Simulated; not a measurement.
# C2H7AlSSi: vertical spin-state energies

Which spin state of C2H7AlSSi lies lowest at this geometry? Aim: vertical spin-state energies, for C2H7AlSSi, run from a script. SMILES: C[SiH]1[AlH][CH]1S.

Computed with an electronic-structure code through its Python package. Level of theory: r2SCAN/cc-pVDZ.

## (1) Starting point

Bond lengths: C1–Si2 1.800 Å, Si2–Al3 2.383 Å, Si2–C4 1.905 Å, Al3–C4 2.008 Å, C4–S5 1.745 Å, C1–H6 1.115 Å, C1–H7 1.152 Å, C1–H8 1.115 Å, Si2–H9 1.444 Å, Al3–H10 1.615 Å, C4–H11 1.150 Å, S5–H12 1.408 Å. Angles (14 of 22 angles, heavy atoms first): C1–Si2–Al3 113.8°, C1–Si2–C4 111.8°, Al3–Si2–C4 54.5°, Si2–Al3–C4 50.5°, Si2–C4–Al3 75.0°, Si2–C4–S5 113.5°, Al3–C4–S5 114.7°, C1–Si2–H9 118.6°, Al3–Si2–H9 127.4°, C4–Si2–H9 106.4°, Si2–C1–H6 114.0°, Si2–C1–H7 110.5°, Si2–C1–H8 111.3°, Si2–Al3–H10 145.9°.

The script holds or builds the structure itself.

## (2) The script

c2h7alssi_spin.py reads:

```python
"""Gap between spin states of C2H7AlSSi at one geometry."""

import dft as az

geometry_ang = [
    ("C", (-1.6676, 0.577, -0.7608)),
    ("Si", (-0.1082, -0.322, -0.7312)),
    ("Al", (0.135, -1.7668, 1.1486)),
    ("C", (0.9018, 0.0632, 0.8378)),
    ("S", (2.6252, 0.0951, 0.5653)),
    ("H", (-2.3059, 0.4076, 0.1371)),
    ("H", (-1.4789, 1.7125, -0.8075)),
    ("H", (-2.2546, 0.341, -1.6784)),
    ("H", (0.7971, -0.1721, -1.8459)),
    ("H", (0.4503, -3.2698, 1.6471)),
    ("H", (0.3954, 0.8757, 1.4754)),
    ("H", (2.5874, 1.4034, 0.0465)),
]
system = az.Crystal.molecule()
for symbol, xyz in geometry_ang:
    system = system.atom(symbol, xyz)

calc = (
    system.calculation()
    .basis(gaussian="cc-pVDZ")
    .functional("r2SCAN")
)
found = {}
for unpaired in [0, 2]:
    r = calc.spin("collinear", total=unpaired).run().report
    s = unpaired / 2
    found[unpaired] = r["free_energy_ev"]
    print(f"2S+1 = {unpaired + 1}: E = {found[unpaired]:.5f} eV, <S^2> = {abs(r['mean_field']['state']['spin_squared']):.3f} (pure state {s * (s + 1):.2f})")
lowest = min(found, key=found.get)
for unpaired, e in found.items():
    print(f"multiplicity {unpaired + 1}: {23.060548 * (e - found[lowest]):.1f} kcal/mol above the lowest")
```

## (3) The calls as engine input

The package turns the script's settings into the engine's input (first run):

```yaml
crystal:
  periodic: [false, false, false]
  atoms:
    - { symbol: C, position_ang: [-1.6676, 0.577, -0.7608] }
    - { symbol: Si, position_ang: [-0.1082, -0.322, -0.7312] }
    - { symbol: Al, position_ang: [0.135, -1.7668, 1.1486] }
    - { symbol: C, position_ang: [0.9018, 0.0632, 0.8378] }
    - { symbol: S, position_ang: [2.6252, 0.0951, 0.5653] }
    - { symbol: H, position_ang: [-2.3059, 0.4076, 0.1371] }
    - { symbol: H, position_ang: [-1.4789, 1.7125, -0.8075] }
    - { symbol: H, position_ang: [-2.2546, 0.341, -1.6784] }
    - { symbol: H, position_ang: [0.7971, -0.1721, -1.8459] }
    - { symbol: H, position_ang: [0.4503, -3.2698, 1.6471] }
    - { symbol: H, position_ang: [0.3954, 0.8757, 1.4754] }
    - { symbol: H, position_ang: [2.5874, 1.4034, 0.0465] }
basis:
  gaussian:
    orbitals: cc-pVDZ
hamiltonian:
  xc: r2scan
magnetization:
  spin_polarized: true
  initial_magnetization: 0.0
```

## (4) Launch

The run is started by

```console
python c2h7alssi_spin.py
```

What it wrote:

```text
2S+1 = 1: E = -27492.29129 eV, <S^2> = 0.000 (pure state 0.00)
2S+1 = 3: E = -27491.25841 eV, <S^2> = 2.006 (pure state 2.00)
multiplicity 1: 0.0 kcal/mol above the lowest
multiplicity 3: 23.8 kcal/mol above the lowest
```

It took 30 s on 1 thread of Intel Xeon 6975P-C (Granite Rapids), shared host; peak memory 0.46 GiB.

## (5) What changed from run to run

The engine's inputs for the other runs:

Run 2, against run 1:

```diff
@@ -23 +23 @@
-  initial_magnetization: 0.0
+  initial_magnetization: 2.0
```

Lines on the test bed's own set-up are left out of the output.

## (6) The engine's runs

The 2 runs, in the order started:

| run | 2S+1 | energy from run 1 (eV) | <S²> | SCF cycles | CPU time (s) |
| --- | --- | --- | --- | --- | --- |
| 1 | 1 | 0.0000 | 0.00 | 32 | 20 |
| 2 | 3 | 1.0329 | 2.01 | 25 | 9.3 |

## (7) Outcome

| quantity | value |
| --- | --- |
| runs compared | 2 |
| lowest | run 1 (2S+1 = 1) |
| next above it by | 1.033 eV |

In order: multiplicity 1 (+0.00 eV) and multiplicity 3 (+1.03 eV), all at the one geometry. The geometry is a force-field or estimated start, not a minimum of this method, and the basis set is short of its limit. All parts are taken at fixed geometry, without zero-point energy.
